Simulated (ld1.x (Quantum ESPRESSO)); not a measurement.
**Probing ld1.x with odd inputs (W, PAW)**

A potential is built and tested first. Its input is then changed in one place at a time, on purpose and often against sense, to learn how the program reacts.

Program: ld1.x (Quantum ESPRESSO) 7.5. Reference atom: LDA (PZ), fully relativistic, spherical and spin-unpolarised. All values are calculated.

12 further runs of the same task are left out: 10 that didn't finish, 2 set aside as unsound or not needed.

### 1 Settings

The settings as typed:

| Quantity | Value |
| --- | --- |
| element | tungsten (W, Z = 74) |
| type | PAW |
| frozen core | [Kr] 4d10 |
| valence charge | 28 |
| reference configuration | 4f14 5s2 5p6 5d4 6s2 6p0 |
| partial waves | 5s (bound): rcut 1.35, rcutus 1.50 bohr; 6s (bound): rcut 1.35, rcutus 1.50 bohr; 5p (bound): rcut 1.65, rcutus 2.10 bohr; 6p (bound, empty): rcut 1.65, rcutus 2.10 bohr; 5d (bound): rcut 2.25, rcutus 2.45 bohr; 5d channel at 0.2 Ry: rcut 2.25, rcutus 2.45 bohr; 4f (bound): rcut 0.65, rcutus 0.80 bohr; 4f channel at 1.55 Ry: rcut 0.65, rcutus 0.80 bohr |
| local potential | all-electron potential smoothed inside 1.40 bohr (lloc = -1) |
| core correction | Bessel-smoothed model core inside 0.45 bohr |
| augmentation charge | BESSEL, radius 0.70 bohr |

An earlier all-electron run gives the scale for the radii.

All-electron outer shells of the reference configuration (LDA (PZ), scalar-relativistic, ld1.x):

```csv
shell,level (eV),outermost node (bohr),outermost maximum (bohr)
4p,-422.97,0.24,0.44
4d,-238.26,0.22,0.45
5s,-79.30,0.53,0.96
5p,-43.38,0.57,1.09
4f,-33.46,–,0.43
6s,-5.91,1.28,2.64
5d,-4.68,0.63,1.50
6p,-1.47,1.54,3.75
```

### 2 The unchanged input

Contents of W.in:

```
 &input
   title='W', zed=74., rel=2, dft='PZ', iswitch=3,
   config='[Xe] 4f14 5d4 6s2 6p0', rel_dist='average',
   nld=7, rlderiv=2.65, eminld=-8.0, emaxld=5.0, deld=0.04
 /
 &inputp
   pseudotype=3, lpaw=.true., tm=.true., lloc=-1, rcloc=1.40,
   nlcc=.true., new_core_ps=.true., rcore=0.45,
   which_augfun='BESSEL', rmatch_augfun=0.70,
   file_pseudopw='W.UPF', file_wfcaegen='ae.wfc', file_wfcncgen='nc.wfc', file_beta='beta', file_chi='chi', file_wfcusgen='us.wfc'
 /
8
5S  1  0   2.00   0.00  1.35  1.50  0.0
6S  2  0   2.00   0.00  1.35  1.50  0.0
5P  2  1   6.00   0.00  1.65  2.10  0.0
6P  3  1   0.00   0.00  1.65  2.10  0.0
5D  3  2   4.00   0.00  2.25  2.45  0.0
5D  3  2   0.00   0.20  2.25  2.45  0.0
4F  4  3  14.00   0.00  0.65  0.80  0.0
4F  4  3   0.00   1.55  0.65  0.80  0.0
 &test
   configts(1)='4f14 5s2 5p6 5d4 6s2 6p0'
 /
```

Run with:

```console
$ ld1.x < W.in > W.out
```

The output, W.out (without the banner and most projector matrices):

```text
     Program LD1 v.7.5
     --------------------------- All-electron run ----------------------------

     W
     dirac relativistic calculation

     atomic number is 74.00
     dft =PZ   lsd =0 sic =0 latt =0  beta=0.20 tr2=1.0E-14
     Exchange-correlation= PZ
                           (   1   1   0   0   0   0   0)
     mesh =1273 r(mesh) =  99.08072 a.u. xmin = -7.00 dx = 0.01250
     1 Ry =  13.60569312 eV, c = 137.03599908

     n l j   nl                  e(Ry)          e(Ha)          e(eV)
     Spin orbit split results
     1 0 0.5 1S 1( 2.00)     -5096.5084     -2548.2542    -69341.5286
     2 0 0.5 2S 1( 2.00)      -879.1363      -439.5681    -11961.2586
     2 1 0.5 2P 1( 2.00)      -840.9109      -420.4554    -11441.1753
     2 1 1.5 2P 1( 4.00)      -741.5850      -370.7925    -10089.7775
     3 0 0.5 3S 1( 2.00)      -202.4202      -101.2101     -2754.0678
     3 1 0.5 3P 1( 2.00)      -185.3708       -92.6854     -2522.0982
     3 1 1.5 3P 1( 4.00)      -163.8986       -81.9493     -2229.9547
     4 0 0.5 4S 1( 2.00)       -41.7071       -20.8536      -567.4545
     4 1 0.5 4P 1( 2.00)       -34.6403       -17.3201      -471.3047
     4 1 1.5 4P 1( 4.00)       -29.6465       -14.8233      -403.3616
     3 2 1.5 3D 1( 4.00)      -135.1118       -67.5559     -1838.2898
     3 2 2.5 3D 1( 6.00)      -130.4388       -65.2194     -1774.7096
     5 0 0.5 5S 1( 2.00)        -5.8145        -2.9072       -79.1097
     5 1 0.5 5P 1( 2.00)        -3.7142        -1.8571       -50.5344
     5 1 1.5 5P 1( 4.00)        -2.9849        -1.4924       -40.6110
     4 2 1.5 4D 1( 4.00)       -18.0229        -9.0114      -245.2139
     4 2 2.5 4D 1( 6.00)       -17.1028        -8.5514      -232.6956
     4 3 2.5 4F 1( 6.00)        -2.5444        -1.2722       -34.6178
     4 3 3.5 4F 1( 8.00)        -2.3796        -1.1898       -32.3762
     5 2 1.5 5D 1( 1.60)        -0.3774        -0.1887        -5.1354
     5 2 2.5 5D 1( 2.40)        -0.3234        -0.1617        -4.4003
     6 0 0.5 6S 1( 2.00)        -0.4347        -0.2173        -5.9139
     6 1 0.5 6P 1( 0.00)        -0.1359        -0.0680        -1.8496
     6 1 1.5 6P 1( 0.00)        -0.0983        -0.0492        -1.3379
     Averaged results
     1 0     1S 1( 2.00)     -5096.5084     -2548.2542    -69341.5286
     2 0     2S 1( 2.00)      -879.1363      -439.5681    -11961.2586
     2 1     2P 1( 6.00)      -774.6936      -387.3468    -10540.2435
     3 0     3S 1( 2.00)      -202.4202      -101.2101     -2754.0678
     3 1     3P 1( 6.00)      -171.0560       -85.5280     -2327.3359
     4 0     4S 1( 2.00)       -41.7071       -20.8536      -567.4545
     4 1     4P 1( 6.00)       -31.3111       -15.6556      -426.0093
     3 2     3D 1(10.00)      -132.3080       -66.1540     -1800.1417
     5 0     5S 1( 2.00)        -5.8145        -2.9072       -79.1097
     5 1     5P 1( 6.00)        -3.2280        -1.6140       -43.9188
     4 2     4D 1(10.00)       -17.4708        -8.7354      -237.7029
     4 3     4F 1(14.00)        -2.4502        -1.2251       -33.3369
     5 2     5D 1( 4.00)        -0.3450        -0.1725        -4.6944
     6 0     6S 1( 2.00)        -0.4347        -0.2173        -5.9139
     6 1     6P 1( 0.00)        -0.1109        -0.0554        -1.5085

     final scf error:  8.3E-15 reached in  34 iterations

     Etot =  -32312.854433 Ry,  -16156.427216 Ha, -439638.781337 eV

     Ekin =   36405.059571 Ry,   18202.529785 Ha,  495316.068643 eV
     Encl =  -80739.067237 Ry,  -40369.533618 Ha,-1098510.971858 eV
     Eh   =   12652.242237 Ry,    6326.121118 Ha,  172142.525190 eV
     Exc  =    -631.089003 Ry,    -315.544502 Ha,   -8586.403311 eV

     normalization and overlap integrals

     s(1S/1S) =  1.000000  <r> =   0.0184  <r2> =    0.0005  r(max) =   0.0115
     s(2S/2S) =  1.000000  <r> =   0.0770  <r2> =    0.0071  r(max) =   0.0661
     s(2P/2P) =  1.000000  <r> =   0.0637  <r2> =    0.0050  r(max) =   0.0496
     s(2P/2P) =  1.000000  <r> =   0.0716  <r2> =    0.0062  r(max) =   0.0555
     s(3S/3S) =  1.000000  <r> =   0.2007  <r2> =    0.0462  r(max) =   0.1865
     s(3P/3P) =  1.000000  <r> =   0.1907  <r2> =    0.0424  r(max) =   0.1731
     s(3P/3P) =  1.000000  <r> =   0.2054  <r2> =    0.0490  r(max) =   0.1889
     s(4S/4S) =  1.000000  <r> =   0.4497  <r2> =    0.2286  r(max) =   0.4204
     s(4P/4P) =  1.000000  <r> =   0.4547  <r2> =    0.2356  r(max) =   0.4204
     s(4P/4P) =  1.000000  <r> =   0.4882  <r2> =    0.2714  r(max) =   0.4531
     s(3D/3D) =  1.000000  <r> =   0.1797  <r2> =    0.0379  r(max) =   0.1471
     s(3D/3D) =  1.000000  <r> =   0.1843  <r2> =    0.0398  r(max) =   0.1508
     s(5S/5S) =  1.000000  <r> =   1.0672  <r2> =    1.2809  r(max) =   0.9593
     s(5P/5P) =  1.000000  <r> =   1.1764  <r2> =    1.5702  r(max) =   1.0340
     s(5P/5P) =  1.000000  <r> =   1.2824  <r2> =    1.8687  r(max) =   1.1145
     s(4D/4D) =  1.000000  <r> =   0.5050  <r2> =    0.2958  r(max) =   0.4475
     s(4D/4D) =  1.000000  <r> =   0.5165  <r2> =    0.3093  r(max) =   0.4588
     s(4F/4F) =  1.000000  <r> =   0.6029  <r2> =    0.4566  r(max) =   0.4257
     s(4F/4F) =  1.000000  <r> =   0.6126  <r2> =    0.4724  r(max) =   0.4310
     s(5D/5D) =  1.000000  <r> =   2.0142  <r2> =    4.9536  r(max) =   1.4673
     s(5D/5D) =  1.000000  <r> =   2.1127  <r2> =    5.4794  r(max) =   1.5234
     s(6S/6S) =  1.000000  <r> =   3.1590  <r2> =   11.3976  r(max) =   2.6404
     s(6P/6P) =  1.000000  <r> =   4.3447  <r2> =   22.0582  r(max) =   3.4330
     s(6P/6P) =  1.000000  <r> =   4.8628  <r2> =   27.7012  r(max) =   3.8418

     ------------------------ End of All-electron run ------------------------

     --------------------- Generating PAW atomic setup --------------------

      Generating local potential from pseudized AE potential:
      Matching radius rcloc =   1.4000

      Local pseudo, rcloc= 1.413 Estimated cut-off energy=    12.54 Ry

      Computing core charge for nlcc:

       r > 0.45 : true rho core
      Core charge pseudized with two Bessel functions
      Integrated core pseudo-charge :  21.96

     Fully relativistic calculation: |psi|^2

     Wfc 5S LC norm =  0.99957037 SC norm =  0.00042962 missing  0.00000001
     Speed at rcutus      0.785 a.u.,  v/c =  0.005725,  (v/c)^2 = -0.00003278

     Wfc 6S LC norm =  0.99995118 SC norm =  0.00004617 missing  0.00000265
     Speed at rcutus      0.386 a.u.,  v/c =  0.002813,  (v/c)^2 =  0.00000791

     Wfc 5P LC norm =  0.99964704 SC norm =  0.00035293 missing  0.00000003
     Speed at rcutus      0.421 a.u.,  v/c =  0.003075,  (v/c)^2 = -0.00000945

     Wfc 5P LC norm =  0.99969990 SC norm =  0.00029993 missing  0.00000017
     Speed at rcutus      0.419 a.u.,  v/c =  0.003058,  (v/c)^2 = -0.00000935

     Wfc 6P LC norm =  0.99997571 SC norm =  0.00002391 missing  0.00000038
     Speed at rcutus      0.419 a.u.,  v/c =  0.003061,  (v/c)^2 =  0.00000937

     Wfc 6P LC norm =  0.99998080 SC norm =  0.00001601 missing  0.00000320
     Speed at rcutus      0.300 a.u.,  v/c =  0.002193,  (v/c)^2 =  0.00000481

     Wfc 5D LC norm =  0.99987216 SC norm =  0.00012782 missing  0.00000002
     Speed at rcutus      0.508 a.u.,  v/c =  0.003710,  (v/c)^2 =  0.00001376

     Wfc 5D LC norm =  0.99988296 SC norm =  0.00011345 missing  0.00000359
     Speed at rcutus      0.537 a.u.,  v/c =  0.003915,  (v/c)^2 =  0.00001533

     Wfc 4F LC norm =  0.99901740 SC norm =  0.00098260 missing  0.00000000
     Speed at rcutus      3.635 a.u.,  v/c =  0.026526,  (v/c)^2 =  0.00070364

     Wfc 4F LC norm =  0.99903956 SC norm =  0.00096043 missing  0.00000001
     Speed at rcutus      3.689 a.u.,  v/c =  0.026921,  (v/c)^2 =  0.00072476
      Wfc-us  5S rcutus= 1.486  Estimated cut-off energy=    24.07 Ry
      Wfc-us  6S rcutus= 1.486  Estimated cut-off energy=    45.53 Ry
      Wfc-us  5P rcutus= 2.108  Estimated cut-off energy=    19.72 Ry
      Wfc-us  5P rcutus= 2.108  Estimated cut-off energy=    19.37 Ry
      Wfc-us  6P rcutus= 2.108  Estimated cut-off energy=    36.90 Ry
      Wfc-us  6P rcutus= 2.108  Estimated cut-off energy=    36.02 Ry
      Wfc-us  5D rcutus= 2.450  Estimated cut-off energy=    19.38 Ry
      Wfc-us  5D rcutus= 2.450  Estimated cut-off energy=    19.29 Ry
      Wfc-us  5D rcutus= 2.450  Estimated cut-off energy=    24.22 Ry
      Wfc-us  5D rcutus= 2.450  Estimated cut-off energy=    22.88 Ry
      Wfc-us  4F rcutus= 0.795  Estimated cut-off energy=   250.16 Ry
      Wfc-us  4F rcutus= 0.795  Estimated cut-off energy=   249.89 Ry
      Wfc-us  4F rcutus= 0.795  Estimated cut-off energy=   301.57 Ry
      Wfc-us  4F rcutus= 0.795  Estimated cut-off energy=   295.11 Ry

     Required augmentation: BESSEL   radius:    0.700000
     Suggested rho cutoff for augmentation: 313.87 Ry

     Estimated PAW energy =-1294.882690 Ryd

     The PAW screened D coefficients
    17.43848     5.65511     0.00000     0.00000     0.00000     0.00000
     0.00000     0.00000     0.00000     0.00000     0.00000     0.00000
     0.00000     0.00000
     5.65511     1.86327     0.00000     0.00000     0.00000     0.00000
     0.00000     0.00000     0.00000     0.00000     0.00000     0.00000
     0.00000     0.00000
     0.00000     0.00000    -0.40087     0.00000     2.03114     0.00000
     0.00000     0.00000     0.00000     0.00000     0.00000     0.00000
     0.00000     0.00000
     0.00000     0.00000     0.00000     0.94219     0.00000     1.60229
     0.00000     0.00000     0.00000     0.00000     0.00000     0.00000
     0.00000     0.00000
     0.00000     0.00000     2.03114     0.00000     1.52201     0.00000
     0.00000     0.00000     0.00000     0.00000     0.00000     0.00000
     0.00000     0.00000
     0.00000     0.00000     0.00000     1.60229     0.00000     0.86556
     0.00000     0.00000     0.00000     0.00000     0.00000     0.00000
     0.00000     0.00000
     0.00000     0.00000     0.00000     0.00000     0.00000     0.00000
    -0.02024     0.00000     0.03800     0.00000     0.00000     0.00000
     0.00000     0.00000
     0.00000     0.00000     0.00000     0.00000     0.00000     0.00000
     0.00000     0.03245     0.00000     0.05795     0.00000     0.00000
     0.00000     0.00000
     0.00000     0.00000     0.00000     0.00000     0.00000     0.00000
     0.03800     0.00000     0.05944     0.00000     0.00000     0.00000
     0.00000     0.00000
     0.00000     0.00000     0.00000     0.00000     0.00000     0.00000
     0.00000     0.05795     0.00000     0.06550     0.00000     0.00000
     0.00000     0.00000
     0.00000     0.00000     0.00000     0.00000     0.00000     0.00000
     0.00000     0.00000     0.00000     0.00000   -15.61997     0.00000
    -8.27698     0.00000
     0.00000     0.00000     0.00000     0.00000     0.00000     0.00000
     0.00000     0.00000     0.00000     0.00000     0.00000   -15.44902
     0.00000    -8.24273
     0.00000     0.00000     0.00000     0.00000     0.00000     0.00000
     0.00000     0.00000     0.00000     0.00000    -8.27698     0.00000
    -4.55227     0.00000
     0.00000     0.00000     0.00000     0.00000     0.00000     0.00000
     0.00000     0.00000     0.00000     0.00000     0.00000    -8.24273
     0.00000    -4.53037

     The PAW descreened D coefficients (US)
   -11.42207    -3.51302     0.00000     0.00000     0.00000     0.00000
     0.00000     0.00000     0.00000     0.00000     0.00000     0.00000
     0.00000     0.00000
    -3.51302    -1.15670     0.00000     0.00000     0.00000     0.00000
     0.00000     0.00000     0.00000     0.00000     0.00000     0.00000
     0.00000     0.00000
     0.00000     0.00000    15.65037     0.00000    -7.35847     0.00000
     0.00000     0.00000     0.00000     0.00000     0.00000     0.00000
     0.00000     0.00000
     0.00000     0.00000     0.00000     9.22743     0.00000    -5.11947
     0.00000     0.00000     0.00000     0.00000     0.00000     0.00000
     0.00000     0.00000
     0.00000     0.00000    -7.35847     0.00000    -8.68147     0.00000
     0.00000     0.00000     0.00000     0.00000     0.00000     0.00000
     0.00000     0.00000
     0.00000     0.00000     0.00000    -5.11947     0.00000    -4.48668
     0.00000     0.00000     0.00000     0.00000     0.00000     0.00000
     0.00000     0.00000
     0.00000     0.00000     0.00000     0.00000     0.00000     0.00000
     9.84298     0.00000     6.55246     0.00000     0.00000     0.00000
     0.00000     0.00000
     0.00000     0.00000     0.00000     0.00000     0.00000     0.00000
     0.00000     8.27862     0.00000     5.73745     0.00000     0.00000
     0.00000     0.00000
     0.00000     0.00000     0.00000     0.00000     0.00000     0.00000
     6.55246     0.00000     4.36373     0.00000     0.00000     0.00000
     0.00000     0.00000
     0.00000     0.00000     0.00000     0.00000     0.00000     0.00000
     0.00000     5.73745     0.00000     3.96955     0.00000     0.00000
     0.00000     0.00000
     0.00000     0.00000     0.00000     0.00000     0.00000     0.00000
     0.00000     0.00000     0.00000     0.00000    -4.16824     0.00000
    -1.21500     0.00000
     0.00000     0.00000     0.00000     0.00000     0.00000     0.00000
     0.00000     0.00000     0.00000     0.00000     0.00000    -4.31230
     0.00000    -1.32407
     0.00000     0.00000     0.00000     0.00000     0.00000     0.00000
     0.00000     0.00000     0.00000     0.00000    -1.21500     0.00000
     0.07522     0.00000
     0.00000     0.00000     0.00000     0.00000     0.00000     0.00000
     0.00000     0.00000     0.00000     0.00000     0.00000    -1.32407
     0.00000     0.00437

     ------------------- End of pseudopotential generation -------------------

     [... the all-electron block is printed once more ...]


     Computing logarithmic derivative in   2.65702
     Computing logarithmic derivative in   2.65702
     Computing the partial wave expansion
     R is outside the sphere for l=    0 j= 0.50
     R is outside the sphere for l=    0 j= 0.50
     R is outside the sphere for l=    1 j= 0.50
     R is outside the sphere for l=    1 j= 0.50
     R is outside the sphere for l=    1 j= 1.50
     R is outside the sphere for l=    1 j= 1.50
     R is outside the sphere for l=    2 j= 1.50
     R is outside the sphere for l=    2 j= 1.50
     R is outside the sphere for l=    2 j= 2.50
     R is outside the sphere for l=    2 j= 2.50
     R is outside the sphere for l=    3 j= 2.50
     R is outside the sphere for l=    3 j= 2.50
     R is outside the sphere for l=    3 j= 3.50
     R is outside the sphere for l=    3 j= 3.50

     ---------------------- Testing the pseudopotential ----------------------

     W
     dirac relativistic calculation

     atomic number is 74.00   valence charge is 28.00
     dft = SLA  PZ   NOGX NOGC   lsd =0 sic =0 latt =0  beta=0.20 tr2=1.0E-14
     mesh =1273 r(mesh) =  99.08072 xmin = -7.00 dx = 0.01250

     n l  j  nl             e AE (Ry)       e PS (Ry)    De AE-PS (Ry)
     4 3 2.5 4F   1( 6.00)       -2.54436       -2.54462        0.00025
     4 3 3.5 4F   1( 8.00)       -2.37961       -2.37986        0.00025
     1 0 0.5 5S   1( 2.00)       -5.81446       -5.81443       -0.00002
     2 1 0.5 5P   1( 2.00)       -3.71421       -3.71432        0.00011
     2 1 1.5 5P   1( 4.00)       -2.98485       -2.98492        0.00007
     3 2 1.5 5D   1( 1.60)       -0.37745       -0.37748        0.00003
     3 2 2.5 5D   1( 2.40)       -0.32342       -0.32344        0.00003
     2 0 0.5 6S   1( 2.00)       -0.43466       -0.43465       -0.00002
     3 1 0.5 6P   1( 0.00)       -0.13595       -0.13590       -0.00004
     3 1 1.5 6P   1( 0.00)       -0.09834       -0.09832       -0.00002

     eps = 1.8E-15  iter = 12

     Etot =  -32312.854433 Ry,  -16156.427216 Ha, -439638.781337 eV
     Etotps = -1294.882625 Ry,    -647.441313 Ha,  -17617.775627 eV

     Ekin =    1292.463021 Ry,     646.231511 Ha,   17584.855242 eV
     Encl =   -2653.642279 Ry,   -1326.821140 Ha,  -36104.642512 eV
     Ehrt =     697.384839 Ry,     348.692420 Ha,    9488.404112 eV
     Ecxc =    -631.088206 Ry,    -315.544103 Ha,   -8586.392468 eV
     (Ecc =     -86.371801 Ry,     -43.185900 Ha,   -1175.148216 eV)

     ---------------------- End of pseudopotential test ----------------------
```

It took 6.2 s on 1 thread, shared host. (Generation and the later configuration tests together.)

(Part 1 of 2 ends here.)
